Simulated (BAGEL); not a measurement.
# One shape, several levels: C2H3FOSi (SMILES F[SiH]1C=CO1)

Wanted: a comparison of 4 runs (B3LYP/6-31G*, B3LYP/def2-SVP, PBE0/def2-SVP, RI-MP2/def2-SVP) of C2H3FOSi. 

Program for the calculation: BAGEL 1.2.2.

### 1 The system as given

The species is C2H3FOSi (8 atoms), meant as a singlet with charge 0. SMILES: `F[SiH]1C=CO1`. Geometry: relaxed at PBE0-D4/def2-TZVP.

Bond lengths: F1–Si2 1.584 Å, Si2–C3 1.818 Å, C3–C4 1.344 Å, Si2–O5 1.700 Å, C4–O5 1.385 Å, Si2–H6 1.475 Å, C3–H7 1.076 Å, C4–H8 1.087 Å. Some angles: F1–Si2–C3 121.1°, F1–Si2–O5 112.5°, C3–Si2–O5 79.6°, Si2–C3–C4 82.7°, C3–C4–O5 111.3°, Si2–O5–C4 86.1°, F1–Si2–H6 106.6°, C3–Si2–H6 121.6°, O5–Si2–H6 112.6°, Si2–C3–H7 148.1°.

### 2 A single-point energy at B3LYP/6-31G(d) (density fitting with qzvpp-jkfit, spherical functions) (run 1)

The input, input.json:

```json
{ "bagel": [

{
  "title": "molecule",
  "basis": "6-31gs.json",
  "df_basis": "qzvpp-jkfit",
  "angstrom": "true",
  "geometry": [
    { "atom": "F", "xyz": [   -1.631300,    1.279000,    1.085500 ] },
    { "atom": "Si", "xyz": [   -0.441700,    0.896500,    0.111400 ] },
    { "atom": "C", "xyz": [    0.771800,   -0.378900,    0.565700 ] },
    { "atom": "C", "xyz": [    0.210300,   -1.035800,   -0.463100 ] },
    { "atom": "O", "xyz": [   -0.866200,   -0.335000,   -0.980200 ] },
    { "atom": "H", "xyz": [   -0.036800,    2.141800,   -0.566900 ] },
    { "atom": "H", "xyz": [    1.632000,   -0.653600,    1.150700 ] },
    { "atom": "H", "xyz": [    0.453900,   -1.971300,   -0.959100 ] }
  ]
},
{ "title": "ks", "xc_func": "b3lyp" },
{ "title": "print", "file": "orbitals.molden", "orbitals": "true" }

]}
```

The basis set 6-31G* is read from a file made from the Basis Set Exchange's data (not shown).

On the command line:

```
BAGEL_NUM_THREADS=1 BAGEL input.json > input.out
```

The log of the run:

```text
* using 1 threads per process

  ===============================================================
  ===============================================================

  *** Geometry ***

  { "atom" : "F", "xyz" : [     -3.082710,      2.416960,      2.051298 ] },
  { "atom" : "Si", "xyz" : [     -0.834692,      1.694139,      0.210515 ] },
  { "atom" : "C", "xyz" : [      1.458491,     -0.716017,      1.069018 ] },
  { "atom" : "C", "xyz" : [      0.397409,     -1.957378,     -0.875132 ] },
  { "atom" : "O", "xyz" : [     -1.636881,     -0.633058,     -1.852310 ] },
  { "atom" : "H", "xyz" : [     -0.069542,      4.047415,     -1.071286 ] },
  { "atom" : "H", "xyz" : [      3.084033,     -1.235125,      2.174508 ] },
  { "atom" : "H", "xyz" : [      0.857747,     -3.725217,     -1.812436 ] },

  Number of auxiliary basis functions:      486

  Since a DF basis is specified, we compute 2- and 3-index integrals:
    o Being stored without compression. Storage requirement is 0.025 GB

  Number of basis functions:       80
  Number of electrons      :       46

    * METHOD: MOLECULE                             0.21

  *** Kohn-Sham DFT ***

    * Removing 15388 points whose weight is below 1.00e-10
    * Grid points: 103860

  === Nuclear Repulsion ===
   228.8301131195

       - DIIS with orbital gradients will be used.

  === KS iteration (b3lyp / 6-31gs.json) ===
      0       -508.95273570          0.14032626           0.34
      1       -468.02136820          0.19316039           0.31
      2       -479.07455434          0.18096305           0.31
      3       -520.97393127          0.16298074           0.31
      4       -528.47610993          0.14030953           0.31
      5       -541.32215043          0.04773097           0.30
      6       -542.03480709          0.03322518           0.31
      7       -542.37301782          0.02240308           0.31
      8       -542.56450916          0.00996446           0.31
      9       -542.60649254          0.00258275           0.31
     10       -542.60889263          0.00054144           0.32
     11       -542.60897146          0.00035718           0.32
     12       -542.60901858          0.00011511           0.32
     13       -542.60902391          0.00001910           0.32
     14       -542.60902393          0.00001911           0.31
     15       -542.60902410          0.00000385           0.31
     16       -542.60902410          0.00000106           0.31
     17       -542.60902410          0.00000040           0.31
     18       -542.60902410          0.00000020           0.31
     19       -542.60902410          0.00000008           0.31
     20       -542.60902410          0.00000003           0.31
     21       -542.60902410          0.00000001           0.31
     22       -542.60902410          0.00000000           0.32
    * SCF iteration converged.

    * Permanent dipole moment:
           (   -0.732981,     0.116528,    -0.012718) a.u.

    * METHOD: KS                                   7.64

    * METHOD: PRINT                                0.01

  ===============================================================
```

Run time: 8.1 s. Hardware: 1 thread of Arm Neoverse V2, shared host; peak memory 0.41 GiB.

### 3 The energy at B3LYP/def2-SVP (density fitting with qzvpp-jkfit) (run 2)

The input, calc.json:

```json
{ "bagel" : [

{
  "title" : "molecule",
  "basis" : "svp",
  "df_basis" : "qzvpp-jkfit",
  "angstrom" : true,
  "geometry" : [
    { "atom" : "F", "xyz" : [      -1.631300,       1.279000,       1.085500 ] },
    { "atom" : "Si", "xyz" : [      -0.441700,       0.896500,       0.111400 ] },
    { "atom" : "C", "xyz" : [       0.771800,      -0.378900,       0.565700 ] },
    { "atom" : "C", "xyz" : [       0.210300,      -1.035800,      -0.463100 ] },
    { "atom" : "O", "xyz" : [      -0.866200,      -0.335000,      -0.980200 ] },
    { "atom" : "H", "xyz" : [      -0.036800,       2.141800,      -0.566900 ] },
    { "atom" : "H", "xyz" : [       1.632000,      -0.653600,       1.150700 ] },
    { "atom" : "H", "xyz" : [       0.453900,      -1.971300,      -0.959100 ] }
  ]
},

{ "title" : "ks", "xc_func" : "b3lyp" },

{ "title" : "print", "file" : "orbitals.molden", "orbitals" : true }

]}
```

On the command line:

```
BAGEL_NUM_THREADS=1 BAGEL calc.json > calc.out
```

The log of the run:

```text
* using 1 threads per process

  ===============================================================
  ===============================================================

  *** Geometry ***

  { "atom" : "F", "xyz" : [     -3.082710,      2.416960,      2.051298 ] },
  { "atom" : "Si", "xyz" : [     -0.834692,      1.694139,      0.210515 ] },
  { "atom" : "C", "xyz" : [      1.458491,     -0.716017,      1.069018 ] },
  { "atom" : "C", "xyz" : [      0.397409,     -1.957378,     -0.875132 ] },
  { "atom" : "O", "xyz" : [     -1.636881,     -0.633058,     -1.852310 ] },
  { "atom" : "H", "xyz" : [     -0.069542,      4.047415,     -1.071286 ] },
  { "atom" : "H", "xyz" : [      3.084033,     -1.235125,      2.174508 ] },
  { "atom" : "H", "xyz" : [      0.857747,     -3.725217,     -1.812436 ] },

  Number of auxiliary basis functions:      486

  Since a DF basis is specified, we compute 2- and 3-index integrals:
    o Being stored without compression. Storage requirement is 0.031 GB

  Number of basis functions:       89
  Number of electrons      :       46

    * METHOD: MOLECULE                             0.20

  *** Kohn-Sham DFT ***

    * Removing 15388 points whose weight is below 1.00e-10
    * Grid points: 103860

  === Nuclear Repulsion ===
   228.8301131195

       - DIIS with orbital gradients will be used.

  === KS iteration (b3lyp / svp) ===
      0       -509.61365083          0.12648827           0.36
      1       -459.25389243          0.20705761           0.35
      2       -481.51472184          0.19314149           0.36
      3       -521.29547338          0.14934711           0.36
      4       -521.11941858          0.14194284           0.36
      5       -540.93812783          0.04652706           0.36
      6       -541.75871960          0.03348541           0.36
      7       -542.33118072          0.00532662           0.35
      8       -542.33617917          0.00461049           0.36
      9       -542.34658891          0.00062691           0.35
     10       -542.34674128          0.00032010           0.36
     11       -542.34679500          0.00008353           0.36
     12       -542.34679830          0.00003229           0.36
     13       -542.34679872          0.00001490           0.36
     14       -542.34679884          0.00000209           0.35
     15       -542.34679884          0.00000082           0.35
     16       -542.34679884          0.00000035           0.34
     17       -542.34679884          0.00000008           0.34
     18       -542.34679884          0.00000002           0.34
     19       -542.34679884          0.00000001           0.33
     20       -542.34679884          0.00000001           0.33
    * SCF iteration converged.

    * Permanent dipole moment:
           (   -0.717494,     0.109877,     0.003769) a.u.

    * METHOD: KS                                   7.83

    * METHOD: PRINT                                0.01

  ===============================================================
```

It took 8.4 s on 1 thread of Arm Neoverse V2, shared host; peak memory 0.44 GiB.

Run 3 isn't shown in full; the table further down has it.

### 4 A single-point energy at RI-MP2/def2-SVP (density fitting with qzvpp-jkfit) (run 4)

The input, input.json:

```json
{ "bagel" : [

{
  "title" : "molecule",
  "basis" : "svp",
  "df_basis" : "qzvpp-jkfit",
  "angstrom" : true,
  "geometry" : [
    { "atom" : "F", "xyz" : [   -1.631300,    1.279000,    1.085500 ] },
    { "atom" : "Si", "xyz" : [   -0.441700,    0.896500,    0.111400 ] },
    { "atom" : "C", "xyz" : [    0.771800,   -0.378900,    0.565700 ] },
    { "atom" : "C", "xyz" : [    0.210300,   -1.035800,   -0.463100 ] },
    { "atom" : "O", "xyz" : [   -0.866200,   -0.335000,   -0.980200 ] },
    { "atom" : "H", "xyz" : [   -0.036800,    2.141800,   -0.566900 ] },
    { "atom" : "H", "xyz" : [    1.632000,   -0.653600,    1.150700 ] },
    { "atom" : "H", "xyz" : [    0.453900,   -1.971300,   -0.959100 ] }
  ]
},
{
  "title" : "hf"
},
{
  "title" : "mp2",
  "ncore" : 9
}

]}
```

On the command line:

```
BAGEL_NUM_THREADS=1 BAGEL input.json > input.out
```

The log of the run:

```text
* using 1 threads per process

  ===============================================================
  ===============================================================

  *** Geometry ***

  { "atom" : "F", "xyz" : [     -3.082710,      2.416960,      2.051298 ] },
  { "atom" : "Si", "xyz" : [     -0.834692,      1.694139,      0.210515 ] },
  { "atom" : "C", "xyz" : [      1.458491,     -0.716017,      1.069018 ] },
  { "atom" : "C", "xyz" : [      0.397409,     -1.957378,     -0.875132 ] },
  { "atom" : "O", "xyz" : [     -1.636881,     -0.633058,     -1.852310 ] },
  { "atom" : "H", "xyz" : [     -0.069542,      4.047415,     -1.071286 ] },
  { "atom" : "H", "xyz" : [      3.084033,     -1.235125,      2.174508 ] },
  { "atom" : "H", "xyz" : [      0.857747,     -3.725217,     -1.812436 ] },

  Number of auxiliary basis functions:      486

  Since a DF basis is specified, we compute 2- and 3-index integrals:
    o Being stored without compression. Storage requirement is 0.031 GB

  Number of basis functions:       89
  Number of electrons      :       46

    * METHOD: MOLECULE                             0.21

  *** RHF ***

  === Nuclear Repulsion ===
   228.8301131195

      * DIIS with orbital gradients will be used.

  === RHF iteration (svp) ===
      0       -540.23301009          0.01847728           0.06
      1       -540.39717327          0.01122431           0.06
      2       -540.46640168          0.00161145           0.06
      3       -540.46810732          0.00063094           0.06
      4       -540.46837147          0.00012758           0.06
      5       -540.46838321          0.00004191           0.06
      6       -540.46838531          0.00002059           0.06
      7       -540.46838588          0.00000526           0.06
      8       -540.46838591          0.00000268           0.06
      9       -540.46838592          0.00000095           0.06
     10       -540.46838592          0.00000053           0.06
     11       -540.46838592          0.00000019           0.06
     12       -540.46838592          0.00000009           0.06
     13       -540.46838592          0.00000003           0.06
     14       -540.46838592          0.00000001           0.06
     15       -540.46838592          0.00000001           0.06
    * SCF iteration converged.

    * Permanent dipole moment:
           (   -0.915215,     0.170622,     0.017441) a.u.

    * METHOD: HF                                   1.14

  *** RHF ***

  === Nuclear Repulsion ===
   228.8301131195

      * DIIS with orbital gradients will be used.

  === RHF iteration (svp) ===
      0       -540.46838592          0.00000000           0.06
    * SCF iteration converged.

    * Permanent dipole moment:
           (   -0.915215,     0.170623,     0.017441) a.u.

  === DF-MP2 calculation ===

    * freezing 9 orbitals
    * 3-index integral transformation done
    * assembly done

      MP2 correlation energy:   -0.7129160952      0.04

      MP2 total energy:       -541.1813020187

    * METHOD: MP2                                  0.18

  ===============================================================
```

Run time: 1.7 s. Hardware: 1 thread of Arm Neoverse V2, shared host; peak memory 0.12 GiB.

### 5 Overview of the runs

```tsv
run	level	frozen core orbitals	energy (Eh)	dipole moment (D)	HOMO energy (eV)	LUMO energy (eV)	wall time
1	B3LYP/6-31G* (density fitting with qzvpp-jkfit, spherical functions)	–	-542.609024	1.89	-6.74	-0.31	8.1 s
2	B3LYP/def2-SVP (density fitting with qzvpp-jkfit)	–	-542.346799	1.84	-6.96	-0.56	8.4 s
3	PBE0/def2-SVP (density fitting with qzvpp-jkfit)	–	-541.941893	1.90	-7.27	-0.39	8.4 s
4	RI-MP2/def2-SVP (density fitting with qzvpp-jkfit)	9	-541.181302	–	–	–	1.7 s
```

### 6 Summary of results

```
                                          quantity          value
                               run 4: total energy  -541.18130 Eh
run 4: correlation energy (9 core orbitals frozen)     -712.9 mEh
```

**Reading.** Over runs 1, 2, 3 the dipole moment (its size) runs from 1.84 D (B3LYP/def2-SVP) to 1.90 D (PBE0/def2-SVP). Over runs 1, 2, 3 the HOMO–LUMO gap runs from 6.40 eV (B3LYP/def2-SVP) to 6.88 eV (PBE0/def2-SVP). Totals of different functionals can't be ranked against each other. All runs together took 27 s, the longest 8.4 s.
